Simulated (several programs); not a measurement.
## What each method gives for TlF (zincblende)

Zincblende TlF, relaxed with r2SCAN in the unnamed code, was computed with several methods. The symmetry is F-43m (No. 216, cubic); conventional cell a = 6.026 Å, 27.35 Å³ an atom. Around Tl lie 4 F at 2.61 Å; around F lie 4 Tl at 2.61 Å. No spin polarisation. The prototype was imposed, so other structures may be more stable.

```xyz
2
Lattice="0.0000 3.0129 3.0129 3.0129 0.0000 3.0129 3.0129 3.0129 0.0000" Properties=species:S:1:pos:R:3 pbc="T T T"
Tl    0.0000    0.0000    0.0000
F     1.5064    1.5064    1.5064
```

Gaps and times are for a single point on this cell; volume and bulk modulus come from each method's own relaxation or energy curve at fixed shape. Times are rough, from shared hosts (Arm Neoverse V2; Intel Xeon Platinum 8375C CPU @ 2.90GHz), and each method has its own mesh and cell size. PM6 (MOPAC), PM7 (MOPAC), GFN1-xTB (tblite), GFN2-xTB (tblite) treat a cluster of cells at its zone centre, which samples few k points: where these miss a band edge, the gap comes out too large for that reason alone. Gaps from k meshes are read at a limited set of points (mesh, symmetry points, PBE's band edges), so each method's own least gap may be somewhat smaller. xTB and the PM methods were fitted mostly to molecules, and can miss a solid's gap by electronvolts. Minimal bases can be far off for gaps. Times of the plane-wave ladder aren't listed, since it ran on unlike processors and cards. GLLB-SC's gap includes the derivative discontinuity. G0W0 is at finite bands, cutoff and mesh. d marks a direct gap, i an indirect one (no mark: not told apart), a dash a value that wasn't computed or didn't pass its checks.

```tsv
method	kind	gap (eV)	own volume (Å³/atom)	bulk modulus (GPa)	atoms computed	processor time
PBEsol	semilocal	–	27.02	–	2	–
light PBE (260 eV and a coarse mesh)	light plane-wave	3.04 d	–	–	2	0.69 s
GFN1-xTB (tblite)	tight binding	1.79	–	–	cluster	–
LDA	semilocal	2.89 d	25.12	–	2	–
PBE	semilocal	3.02 d	29.19	22	2	–
GFN2-xTB (tblite)	tight binding	4.38	–	–	cluster	–
PBE/single zeta (GPAW)	small basis	2.54 d	–	–	2	–
PM7 (MOPAC)	semi-empirical	9.95	–	–	cluster	–
PM6 (MOPAC)	semi-empirical	2.62	–	–	cluster	–
r2SCAN	semilocal	3.31 d	27.35	26	2	–
GLLB-SC (GPAW)	model potential	5.70	–	–	2	–
PBE/SZV (CP2K)	small basis	2.67 d	29.50	27	2	–
PBE+SOC	semilocal	2.86 i	–	–	2	–
PBE/DZVP (CP2K)	small basis	2.99 d	29.64	22	2	–
LC-ωPBE	hybrid	8.48 d	–	–	2	–
G0W0@LDA (140 eV screening cutoff)	many-body	4.64	–	–	2	–
G0W0@r2SCAN (140 eV screening cutoff)	many-body	4.76	–	–	2	–
HSE06	hybrid	3.93 d	28.74	–	2	–
PBE0	hybrid	4.63 d	–	–	2	–
DDH-PBE0	hybrid	4.97 d	–	–	2	–
HSE06+SOC	hybrid	3.78 i	–	–	2	–
r2SCAN0	hybrid	4.84 d	–	–	2	–
G0W0@HSE06 (140 eV screening cutoff)	many-body	5.16	–	–	2	–
G0W0@PBE (220 eV screening cutoff)	many-body	4.70	–	–	2	–
```

Against HSE06 (3.93 eV) and with closed or daggered gaps left aside, the nearest gap at the points sampled is that of HSE06+SOC (-0.15 eV) and the farthest that of PM7 (MOPAC) (+6.02 eV). HSE06 is only a yardstick of convenience, and nearness to it can be luck.

Volumes against r2SCAN's: PBEsol -1.2 %, LDA -8.1 %, PBE +6.7 %, PBE/SZV (CP2K) +7.9 %, PBE/DZVP (CP2K) +8.4 %, HSE06 +5.1 %.

Only the rows marked +SOC include spin-orbit coupling.
